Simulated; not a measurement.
# S: a trial structure relaxed

Where does S go from the start given, dhcp type (P6_3/mmc, No. 194)?

Computed with an electronic-structure code (DFT PBEsol, scalar-relativistic, plane waves, PAW, unless a step's input says otherwise).

## Step 1: Starting point

It takes space group P6_3/mmc (No. 194, hexagonal). The conventional cell has a = 3.488 Å, b = 3.488 Å, c = 11.250 Å, α = 90.00°, β = 90.00°, γ = 120.00°. S (site symmetry -3m) has 12 S at 3.46 to 3.49 Å as nearest neighbours. Around S (site symmetry -6m2) lie 12 S at 3.46 to 3.49 Å.

Coordinates:

```cif
data_structure
_symmetry_space_group_name_H-M 'P 1'
_symmetry_Int_Tables_number 1
_cell_length_a 3.4882
_cell_length_b 3.4882
_cell_length_c 11.2503
_cell_angle_alpha 90.000
_cell_angle_beta 90.000
_cell_angle_gamma 120.000
_cell_volume 118.55
loop_
_atom_site_label
_atom_site_type_symbol
_atom_site_fract_x
_atom_site_fract_y
_atom_site_fract_z
_atom_site_occupancy
S1 S 0.00000 0.00000 0.00000 1
S2 S 0.00000 0.00000 0.50000 1
S3 S 0.33333 0.66667 0.75000 1
S4 S 0.66667 0.33333 0.25000 1
```

This is candidate A: dhcp type (P6_3/mmc, No. 194).

## Step 2: A first look at the start (candidate A)

input.yaml reads:

```yaml
crystal:
  lattice:
    - [3.4882364643, 0.0, 0.0]
    - [-1.7441182321, 3.0209013925, 0.0]
    - [0.0, 0.0, 11.2502510806]
  atoms:
    - { symbol: S, position: [0.0, 0.0, 0.0] }
    - { symbol: S, position: [0.0, 0.0, 0.5] }
    - { symbol: S, position: [0.3333333333, 0.6666666667, 0.75] }
    - { symbol: S, position: [0.6666666667, 0.3333333333, 0.25] }
basis:
  ecutwfc: 420
kpoints:
  mp_grid: { grid: [6, 6, 2] }
hamiltonian:
  xc: pbesol
scf:
  occupations: { method: gaussian, width: 0.1 }
  lower_state_search: "off"
output:
  forces: true
  stress: true
  eigenvalues: true
```

The log of the run, cut to the lines that bear on the results:

```text
[...]
SCF converged after 7 iterations
Free energy (F): -3530.563416 eV
[...]
E sigma→0 (E₀):  -3530.535100 eV
Entropy (-TS):   -0.056631 eV (-14.158 meV/atom)
Fermi energy:    1.204921 eV
[...]
--- Forces (eV/Å), atoms counted from 1 ---
  atom   1  S     -0.00000000    -0.00000000     0.00000000
  atom   2  S     -0.00000000    -0.00000000     0.00000000
  atom   3  S      0.00000000     0.00000000     0.00000000
  atom   4  S     -0.00000000    -0.00000000     0.00000000
[...]
--- Stress (GPa, compression-positive) ---
      -12.546296      -0.000000       0.000000
       -0.000000     -12.546296       0.000000
        0.000000       0.000000     -15.204730
  P = ⅓ Tr σ = -13.4324 GPa (-134.324 kbar)
--- Band table (eV; the first three rows and the last of 14) ---
  k-point 0: bands = ["-11.1185", "-10.5661", "-10.5596", "-9.8525", "-1.9966", "-0.0720", "-0.0545", "1.7702", "1.7702", "2.0067", "2.0067", "2.0107", "2.0107", "2.2693", "2.2693", "2.3223", "8.8922", "9.2243", "9.8977", "9.9446"]
[...]
```

Run time: 1.8 s. Hardware: 1 thread of an Arm CPU, shared host; peak memory 0.32 GiB.

From the probe: pressure -13.4 GPa, largest force 0.00 eV/Å, gap on this mesh none (metal). Stress or forces are large, so a loose relaxation on a coarse mesh comes first.

## Step 3: Rough relaxation on the coarse mesh (candidate A)

Edit input.yaml of step 2 so:

```diff
@@ -23 +23,6 @@
   eigenvalues: true
+relax:
+  adjacent_minimum: "off"
+  f_tol: 0.04
+  max_steps: 70
+  cell: { stress_tol: 0.4 }
```

The log of the run:

```text
Warning: RAYON_NUM_THREADS=1 ignored (pool sized by the plan → 1); use --threads N
Engine: dft, aarch64-unknown-linux-gnu
Pseudopotentials: kind: paw
Pseudopotential: S, paw, valence charge 6, recommended cutoff 420 eV (normal), S.paw
Functional definition: PBEsol
  exchange = pbesol_x
  correlation = pbesol_c
Crystal: 4 atoms, lattice volume = 118.551 Å³
Basis set: ecut = 420 eV, 2323 PW (Γ), exchange–correlation on 48×48×160 points (8 copies of the dense FFT grid, shifted against one another)
Bands: 16, of which v1, the nominal top of the filled ones, is band 12 counted from 1 (11 counted from 0)
Symmetry: 24 space group operations
Space group: P63/mmc (ITA 194), of the structure as read, at distance tolerance 4.9e-5 Å
k-points: 14 of 72
Non-local potential: S, projectors of the file, l = 0: 2, l = 1: 2, l = 2: 2
PAW form: soft (Blöchl's): semilocal exchange-correlation on the pseudo side does not see the compensation charge
PAW frozen core: S, regenerated for the run's functional, and the local potential with it (the file was generated under x = pbe(κ = 0.804, μ = 0.2195149727645171), c = pbe(β = 0.06672455060314922))
PAW one-centre angular grid: S, 110 points (default); XC on 64 Gauss nodes
Initial density: superposition of atomic densities (neutral atoms: chi_scale 0, normalization atom), corrected by the library's trained network
Initial wavefunctions: pseudopotential atomic-orbital guess
Functional: x = pbesol(κ = 0.804, μ = 0.12345679012345678), c = pbesol(β = 0.046)
SCF iter   1: F=—  HF=-3530.570704 eV  |F-HF|=—  |Δ(HF+E_count)|=         —  Δρ=4.81e-3  dr2=3.79e-2  ethr=1.77e-3  ⟨swp⟩=7.7  Hψ=2436  notcnv=0
automatic band count: the SCF goes on with 20 bands, as 16 were too few: the levels above may hold too much charge
preconditioner: auto → Kerker (q_TF=auto, 2.091 Å⁻¹)  [metal: Δε(μ)=0.062 eV  Ē_g=9.166 eV  σ=0.100 eV  W_gap=0.33  n_scr=12 (ndim 8)  ℏωp=16.7 eV  f_vac=0.000  D(μ)=11.04/eV (n_scr^D=134)]
SCF iter   2: F=—  HF=-3530.564720 eV  |F-HF|=—  |Δ(HF+E_count)|=   5.98e-3  Δρ=2.46e-3  dr2=1.19e-2  ethr=1.58e-4  ⟨swp⟩=1.0  Hψ=392  notcnv=0
SCF iter   3: F=—  HF=-3530.563161 eV  |F-HF|=—  |Δ(HF+E_count)|=   1.56e-3  Δρ=4.82e-4  dr2=2.59e-4  ethr=4.95e-5  ⟨swp⟩=2.4  Hψ=423  notcnv=0
SCF iter   4: F=—  HF=-3530.563328 eV  |F-HF|=—  |Δ(HF+E_count)|=   1.67e-4  Δρ=1.61e-4  dr2=3.21e-5  ethr=1.08e-6  ⟨swp⟩=2.0  Hψ=417  notcnv=0
SCF iter   5: F=—  HF=-3530.563413 eV  |F-HF|=—  |Δ(HF+E_count)|=   8.49e-5  Δρ=3.38e-5  dr2=1.88e-6  ethr=1.34e-7  ⟨swp⟩=2.9  Hψ=455  notcnv=0
SCF iter   6: F=—  HF=-3530.563415 eV  |F-HF|=—  |Δ(HF+E_count)|=   2.81e-6  Δρ=1.04e-5  dr2=1.73e-7  ethr=7.84e-9  ⟨swp⟩=2.6  Hψ=427  notcnv=0
SCF iter   7: F=-3530.563416 eV  HF=-3530.563416 eV  |F-HF|=4.24e-9  |Δ(HF+E_count)|=   2.07e-7  Δρ=2.03e-6  dr2=6.21e-9  ethr=4.17e-10  ⟨swp⟩=6.9  Hψ=1193  notcnv=0
SCF 1 converged in 7 iterations: F = -3530.563416 eV  dr2 = 6.21e-9
relax step   1: F+E_penalty+E_count = -3530.56341568 eV  Δ(F+E_penalty+E_count) = +0.000e0 eV  max|allowed force component| = 1.850e-17 eV/Å  Δτ_max = 0.0000 Å  P = -13.432 GPa  Ω = 118.551 Å³  (7 SCF iters, dr2 threshold 1.00e-7 eV, accepted)
Crystal: 4 atoms, lattice volume = 104.088 Å³
Basis set: ecut = 420 eV, 2027 PW (Γ), exchange–correlation on 48×48×160 points (8 copies of the dense FFT grid, shifted against one another)
Bands: 20, of which v1, the nominal top of the filled ones, is band 12 counted from 1 (11 counted from 0)
Initial density: handed on by an earlier stage of this run
Initial wavefunctions: those handed on with the density
iter 1 solved again at ethr=9.15e-6 eV; its pass at ethr=3.10e-3 eV (dr2=2.19e-3 eV) is discarded
SCF iter   1: F=—  HF=-3531.869754 eV  |F-HF|=—  |Δ(HF+E_count)|=         —  Δρ=1.56e-3  dr2=2.18e-3  ethr=9.15e-6  ⟨swp⟩=2.4  Hψ=1834  notcnv=0
preconditioner: auto → none  [metal: Δε(μ)=0.058 eV  Ē_g=9.528 eV  σ=0.100 eV  W_gap=0.31  n_scr=6 (ndim 8)  ℏωp=17.8 eV  f_vac=0.000  D(μ)=9.25/eV (n_scr^D=108)]
SCF iter   2: F=—  HF=-3531.869567 eV  |F-HF|=—  |Δ(HF+E_count)|=   1.87e-4  Δρ=5.24e-4  dr2=2.64e-4  ethr=9.08e-6  ⟨swp⟩=2.0  Hψ=431  notcnv=0
SCF iter   3: F=—  HF=-3531.869625 eV  |F-HF|=—  |Δ(HF+E_count)|=   5.86e-5  Δρ=2.10e-4  dr2=2.85e-5  ethr=1.10e-6  ⟨swp⟩=2.0  Hψ=429  notcnv=0
SCF iter   4: F=—  HF=-3531.869641 eV  |F-HF|=—  |Δ(HF+E_count)|=   1.56e-5  Δρ=5.33e-5  dr2=1.83e-6  ethr=1.19e-7  ⟨swp⟩=2.0  Hψ=428  notcnv=0
iter 5 did not close the SCF: its close was put off for the readings that it lacked (scf_convergence_deferred on its scf_iter line)
SCF iter   5: F=-3531.869642 eV  HF=-3531.869642 eV  |F-HF|=9.61e-9  |Δ(HF+E_count)|=   1.29e-6  Δρ=4.41e-6  dr2=1.15e-8  ethr=7.65e-9  ⟨swp⟩=2.0  Hψ=437  notcnv=0
SCF iter   6: F=-3531.869642 eV  HF=-3531.869642 eV  |F-HF|=4.89e-10  |Δ(HF+E_count)|=   1.18e-8  Δρ=1.05e-6  dr2=4.74e-10  ethr=4.78e-11  ⟨swp⟩=1.1  Hψ=788  notcnv=0
SCF 2 converged in 6 iterations: F = -3531.869642 eV  dr2 = 4.74e-10
relax step   2: F+E_penalty+E_count = -3531.86964234 eV  Δ(F+E_penalty+E_count) = -1.306e0 eV  max|allowed force component| = 1.966e-17 eV/Å  Δτ_max = 0.0000 Å  P = -15.073 GPa  Ω = 104.088 Å³  energy of the carried Pulay correction = +1.435e-4 eV  (6 SCF iters, dr2 threshold 4.00e-7 eV, accepted)
Crystal: 4 atoms, lattice volume = 91.271 Å³
Basis set: ecut = 420 eV, 1809 PW (Γ), exchange–correlation on 48×48×160 points (8 copies of the dense FFT grid, shifted against one another)
iter 1 solved again at ethr=6.25e-6 eV; its pass at ethr=3.10e-3 eV (dr2=1.50e-3 eV) is discarded
SCF iter   1: F=—  HF=-3533.140245 eV  |F-HF|=—  |Δ(HF+E_count)|=         —  Δρ=1.51e-3  dr2=1.44e-3  ethr=6.25e-6  ⟨swp⟩=2.8  Hψ=1825  notcnv=0
preconditioner: auto → none  [metal: Δε(μ)=0.015 eV  Ē_g=9.878 eV  σ=0.100 eV  W_gap=0.09  n_scr=6 (ndim 8)  ℏωp=19.0 eV  f_vac=0.000  D(μ)=8.07/eV (n_scr^D=96)]
SCF iter   2: F=—  HF=-3533.140208 eV  |F-HF|=—  |Δ(HF+E_count)|=   3.62e-5  Δρ=5.10e-4  dr2=3.40e-4  ethr=5.98e-6  ⟨swp⟩=1.6  Hψ=321  notcnv=0
SCF iter   3: F=—  HF=-3533.140215 eV  |F-HF|=—  |Δ(HF+E_count)|=   6.35e-6  Δρ=2.41e-4  dr2=4.91e-5  ethr=1.42e-6  ⟨swp⟩=1.0  Hψ=280  notcnv=0
SCF iter   4: F=—  HF=-3533.140231 eV  |F-HF|=—  |Δ(HF+E_count)|=   1.66e-5  Δρ=2.84e-5  dr2=9.06e-7  ethr=2.05e-7  ⟨swp⟩=1.6  Hψ=375  notcnv=0
iter 5 did not close the SCF: its close was put off for the readings that it lacked (scf_convergence_deferred on its scf_iter line)
SCF iter   5: F=-3533.140231 eV  HF=-3533.140231 eV  |F-HF|=9.78e-9  |Δ(HF+E_count)|=   4.91e-8  Δρ=4.99e-6  dr2=1.37e-8  ethr=3.78e-9  ⟨swp⟩=1.4  Hψ=321  notcnv=0
SCF iter   6: F=-3533.140231 eV  HF=-3533.140231 eV  |F-HF|=3.68e-10  |Δ(HF+E_count)|=   1.71e-8  Δρ=1.21e-6  dr2=1.50e-9  ethr=5.72e-11  ⟨swp⟩=1.6  Hψ=816  notcnv=0
SCF 3 converged in 6 iterations: F = -3533.140231 eV  dr2 = 1.50e-9
relax step   3: F+E_penalty+E_count = -3533.14023144 eV  Δ(F+E_penalty+E_count) = -1.271e0 eV  max|allowed force component| = 3.585e-17 eV/Å  Δτ_max = 0.0000 Å  P = -15.733 GPa  Ω = 91.271 Å³  energy of the carried Pulay correction = +2.873e-4 eV  (6 SCF iters, dr2 threshold 4.00e-7 eV, accepted)
[... from here on, the SCF cycles and remarks between the steps are left out ...]
relax step   4: F+E_penalty+E_count = -3534.20895112 eV  Δ(F+E_penalty+E_count) = -1.069e0 eV  max|allowed force component| = 2.949e-17 eV/Å  Δτ_max = 0.0000 Å  P = -14.780 GPa  Ω = 80.863 Å³  energy of the carried Pulay correction = +4.180e-4 eV  (6 SCF iters, dr2 threshold 4.00e-7 eV, accepted)
relax step   5: F+E_penalty+E_count = -3535.04779735 eV  Δ(F+E_penalty+E_count) = -8.388e-1 eV  max|allowed force component| = 3.701e-17 eV/Å  Δτ_max = 0.0000 Å  P = -12.101 GPa  Ω = 72.794 Å³  energy of the carried Pulay correction = +5.293e-4 eV  (6 SCF iters, dr2 threshold 4.00e-7 eV, accepted)
relax step   6: F+E_penalty+E_count = -3535.72253042 eV  Δ(F+E_penalty+E_count) = -6.747e-1 eV  max|allowed force component| = 2.891e-17 eV/Å  Δτ_max = 0.0000 Å  P = -8.986 GPa  Ω = 67.445 Å³  energy of the carried Pulay correction = +6.088e-4 eV  (6 SCF iters, dr2 threshold 4.00e-7 eV, accepted)
relax step   7: F+E_penalty+E_count = -3536.33134685 eV  Δ(F+E_penalty+E_count) = -6.088e-1 eV  max|allowed force component| = 5.320e-17 eV/Å  Δτ_max = 0.0000 Å  P = -3.644 GPa  Ω = 63.319 Å³  energy of the carried Pulay correction = +6.735e-4 eV  (6 SCF iters, dr2 threshold 4.00e-7 eV, accepted)
relax step   8: F+E_penalty+E_count = -3536.95602741 eV  Δ(F+E_penalty+E_count) = -6.247e-1 eV  max|allowed force component| = 9.946e-17 eV/Å  Δτ_max = 0.0000 Å  P = +1.464 GPa  Ω = 60.366 Å³  energy of the carried Pulay correction = +7.221e-4 eV  (6 SCF iters, dr2 threshold 4.00e-7 eV, accepted)
relax step   9: F+E_penalty+E_count = -3537.33159050 eV  Δ(F+E_penalty+E_count) = -3.756e-1 eV  max|allowed force component| = 1.619e-17 eV/Å  Δτ_max = 0.0000 Å  P = +5.068 GPa  Ω = 60.767 Å³  energy of the carried Pulay correction = +7.177e-4 eV  (6 SCF iters, dr2 threshold 4.00e-7 eV, accepted)
relax step  10: F+E_penalty+E_count = -3537.40929580 eV  Δ(F+E_penalty+E_count) = -7.771e-2 eV  max|allowed force component| = 5.089e-17 eV/Å  Δτ_max = 0.0000 Å  P = +0.480 GPa  Ω = 64.326 Å³  energy of the carried Pulay correction = +6.619e-4 eV  (6 SCF iters, dr2 threshold 4.00e-7 eV, accepted)
relax step  11: F+E_penalty+E_count = -3537.42729262 eV  Δ(F+E_penalty+E_count) = -1.800e-2 eV  max|allowed force component| = 7.401e-17 eV/Å  Δτ_max = 0.0000 Å  P = -0.752 GPa  Ω = 65.953 Å³  energy of the carried Pulay correction = +6.376e-4 eV  (6 SCF iters, dr2 threshold 4.00e-7 eV, accepted)
relax step  12: F+E_penalty+E_count = -3537.42850908 eV  Δ(F+E_penalty+E_count) = -1.216e-3 eV  max|allowed force component| = 1.388e-17 eV/Å  Δτ_max = 0.0000 Å  P = -0.153 GPa  Ω = 65.517 Å³  energy of the carried Pulay correction = +6.442e-4 eV  (6 SCF iters, dr2 threshold 4.00e-7 eV, accepted)
Basis set: ecut = 420 eV, 1283 PW (Γ), exchange–correlation on 48×48×90 points (8 copies of the dense FFT grid, shifted against one another)
Initial wavefunctions: pseudopotential atomic-orbital guess (no wavefunctions were taken with the density)
iter 1 solved again at ethr=8.40e-8 eV; its pass at ethr=3.10e-3 eV (dr2=2.02e-5 eV) is discarded
SCF iter   1: F=—  HF=-3537.427558 eV  |F-HF|=—  |Δ(HF+E_count)|=         —  Δρ=1.45e-4  dr2=9.67e-7  ethr=8.40e-8  ⟨swp⟩=3.4  Hψ=2278  notcnv=0
SCF iter   2: F=—  HF=-3537.427515 eV  |F-HF|=—  |Δ(HF+E_count)|=   4.32e-5  Δρ=7.27e-5  dr2=2.42e-7  ethr=4.03e-9  ⟨swp⟩=1.0  Hψ=280  notcnv=0
iter 3 did not close the SCF: its close was put off for the readings that it lacked (scf_convergence_deferred on its scf_iter line)
SCF iter   3: F=-3537.427516 eV  HF=-3537.427516 eV  |F-HF|=3.68e-11  |Δ(HF+E_count)|=   1.47e-6  Δρ=7.08e-7  dr2=1.16e-10  ethr=1.01e-9  ⟨swp⟩=2.0  Hψ=444  notcnv=0
iter 4 did not close the SCF: its close was put off for the readings that it lacked (scf_convergence_deferred on its scf_iter line)
SCF iter   4: F=-3537.427516 eV  HF=-3537.427516 eV  |F-HF|=6.37e-12  |Δ(HF+E_count)|=  3.59e-11  Δρ=1.88e-7  dr2=4.35e-12  ethr=1.00e-12  ⟨swp⟩=2.6  Hψ=463  notcnv=0
iter 5 did not close the SCF: its close was put off for the readings that it lacked (scf_convergence_deferred on its scf_iter line)
SCF iter   5: F=-3537.427516 eV  HF=-3537.427516 eV  |F-HF|=4.55e-13  |Δ(HF+E_count)|=  5.00e-12  Δρ=2.11e-8  dr2=6.40e-14  ethr=1.00e-12  ⟨swp⟩=1.0  Hψ=280  notcnv=0
iter 6 did not close the SCF: its close was put off for the readings that it lacked (scf_convergence_deferred on its scf_iter line)
SCF iter   6: F=-3537.427516 eV  HF=-3537.427516 eV  |F-HF|=4.55e-13  |Δ(HF+E_count)|=  9.09e-13  Δρ=2.26e-9  dr2=1.49e-15  ethr=1.00e-12  ⟨swp⟩=1.0  Hψ=280  notcnv=0
SCF iter   7: F=-3537.427516 eV  HF=-3537.427516 eV  |F-HF|=9.09e-13  |Δ(HF+E_count)|=  1.36e-12  Δρ=2.93e-10  dr2=4.97e-17  ethr=1.00e-12  ⟨swp⟩=1.0  Hψ=616  notcnv=0
SCF 13 converged in 7 iterations: F = -3537.427516 eV  dr2 = 4.97e-17
relax step  13: F+E_penalty+E_count = -3537.42751630 eV  Δ(F+E_penalty+E_count) = +9.928e-4 eV  max|allowed force component| = 6.476e-17 eV/Å  Δτ_max = 0.0000 Å  P = -0.148 GPa  Ω = 65.517 Å³  stress off target by 2.61e-1 GPa  SCF on the basis re-selected at this cell (its energy is not comparable with the rows above)  (7 SCF iters)
basis re-selected at this cell: Δ(F+E_penalty+E_count) = +9.928e-4 eV, ΔP = +0.005 GPa vs the last step (what re-selecting the basis moved, of the pressure what is left beyond the Pulay correction that the steps carried, after the strain that the cell walked since its last selection, with what the two solves' SCF thresholds leave and, on support functions, any second-order correction that the steps lacked; it is no measure of the basis error at this ecutwfc). The dense FFT grid was sized anew with the basis: this SCF ran on 24×24×45 points, the steps before it on 24×24×80, so part of this shift can come from that change (see relax.cell in the input reference). This SCF's stress stands 2.61e-1 GPa from its target on what of the cell is left free (relax.cell.stress_tol is 4.00e-1 GPa) and its largest allowed force component is 6.48e-17 eV/Å (relax.f_tol is 4.00e-2 eV/Å): within both
SCF converged after 7 iterations
Free energy (F): -3537.427516 eV
Harris-Foulkes:  -3537.427516 eV  (|F-HF|=9.09e-13)
Internal energy: -3537.414768 eV  (E = F + TS)
E sigma→0 (E₀):  -3537.421142 eV
Entropy (-TS):   -0.012748 eV (-3.187 meV/atom)
Fermi energy:    9.077774 eV
--- Per-component energies (eV) ---
  E_band       = 47.122391
  E_kinetic    = 417.703857
  E_local      = -269.277279  (includes V_loc(G=0)·N_el)
  E_nonlocal   = 118.960306
  E_hartree    = 72.674057
  E_xc         = -381.664137
  E_vxc        = -345.897358  (∫ρ·V_xc dr)
  E_paw        = -2335.925245  (= ΣΔE_a)
  E_vpaw       = -19.715256  (= ΣTr[D̂ρ^β])
  E_aug_tail   = 0.000006  (compensation charges beyond the density's cutoff)
  E_ewald      = -1160.134131
  E_core_change = 0.247797  (= ΣΔE_core)
  E_smearing   = -0.012748  (= −TS)
  E_closure    = 0.000000  (closes the sum)
  Σ components = -3537.427516   (vs F -3537.427516, Δ=0.00e0)
--- Forces (eV/Å), atoms counted from 1 ---
  atom   1  S      0.00000000     0.00000000     0.00000000
  atom   2  S      0.00000000     0.00000000     0.00000000
  atom   3  S      0.00000000     0.00000000     0.00000000
  atom   4  S     -0.00000000     0.00000000     0.00000000
  max |Σ_I F_I| component: 3.70e-17 eV/Å
--- Stress (GPa, compression-positive) ---
       -0.091900      -0.000000       0.000000
        0.000000      -0.091900       0.000000
        0.000000       0.000000      -0.260726
  P = ⅓ Tr σ = -0.1482 GPa (-1.482 kbar)
--- Band table (eV; the first three rows and the last of 14) ---
  k-point 0: bands = ["-8.3192", "-5.6432", "-5.5112", "0.2031", "3.5214", "6.0325", "6.0325", "7.3724", "7.3724", "7.9926", "7.9926", "8.0839", "8.6817", "10.0282", "10.0282", "12.1339", "12.8820", "15.8270", "15.8270", "16.2166"]
  k-point 1: bands = ["-7.6202", "-7.6202", "-2.4439", "-2.4439", "5.7659", "5.7659", "6.4771", "6.4771", "6.4771", "6.4771", "9.1492", "9.1492", "9.1492", "9.1492", "10.7688", "10.7688", "14.8674", "14.8674", "17.3105", "17.3105"]
  k-point 2: bands = ["-7.9351", "-5.3421", "-5.1932", "-0.4307", "3.8130", "4.5244", "5.3119", "5.5070", "5.9618", "7.3204", "7.6238", "8.8866", "10.1222", "10.2171", "10.5426", "11.2772", "13.8508", "15.1982", "16.9440", "17.1466"]
  k-point 13: bands = ["-4.2188", "-4.2188", "-4.1994", "-4.1994", "1.6930", "1.6930", "3.4656", "3.4656", "5.4010", "5.4010", "6.0236", "6.0236", "11.0897", "11.0897", "12.1555", "12.1555", "17.4092", "17.4092", "17.5708", "17.5708"]
--- Relaxed structure (12 steps of the walk, 12 accepted, 1 SCFs on fresh bases) ---
  F+E_penalty+E_count = -3537.42751630 eV   max|allowed force component| = 6.476e-17 eV/Å   (the final SCF, on the basis selected at the relaxed cell)
  cell:  # Å, volume = 65.5169 Å³
    - [3.3524543788726464, -2.774378773720988e-11, 0.0]
    - [-1.6762271894122964, 2.903310657145965, 0.0]
    - [0.0, 0.0, 6.731273491545151]
  atoms:
    - { symbol: S, position: [1.0650707605618699e-35, -2.3866051048907942e-36, 5.126782421754701e-37] }
    - { symbol: S, position: [2.453862282304527e-35, 4.019873120345705e-35, 0.5] }
    - { symbol: S, position: [0.3333333333333334, 0.666666666666667, 0.7499999999999999] }
    - { symbol: S, position: [0.6666666666666667, 0.33333333333333337, 0.25] }
```

It took 20 s on 1 thread of an Arm CPU, shared host; peak memory 0.34 GiB.

Relaxation path:

```
step  energy from step 1 (eV/cell)  largest force component (eV/Å)  pressure (GPa)  volume (Å³)
   1                        0.0000                          0.0000          -13.43       118.55
   2                       -1.3062                          0.0000          -15.07       104.09
   3                       -2.5768                          0.0000          -15.73        91.27
   4                       -3.6455                          0.0000          -14.78        80.86
   5                       -4.4844                          0.0000          -12.10        72.79
   6                       -5.1591                          0.0000           -8.99        67.44
   7                       -5.7679                          0.0000           -3.64        63.32
   8                       -6.3926                          0.0000            1.46        60.37
   9                       -6.7682                          0.0000            5.07        60.77
  10                       -6.8459                          0.0000            0.48        64.33
  11                       -6.8639                          0.0000           -0.75        65.95
  12                       -6.8651                          0.0000           -0.15        65.52
  13                       -6.8641                          0.0000           -0.15        65.52
```

Step 1 is the start. Step 13 repeats the geometry before it on a plane-wave basis chosen anew for that cell, so its energy need not be comparable with the rows above.

|  | before | after | change |
| --- | --- | --- | --- |
| a (Å) | 3.488 | 3.352 | -3.9 % |
| b (Å) | 3.488 | 3.352 | -3.9 % |
| c (Å) | 11.250 | 6.731 | -40.2 % |
| volume (Å³/atom) | 29.64 | 16.38 | -44.7 % |
| shortest distance (Å) | 3.459 | 2.565 | -25.9 % |
| space group (0.01 Å) | P6_3/mmc | P6_3/mmc | same |

Forces and stress were held to the start's 24 operations: a distortion of lower symmetry was not tested.

[end of part 1 of 2]
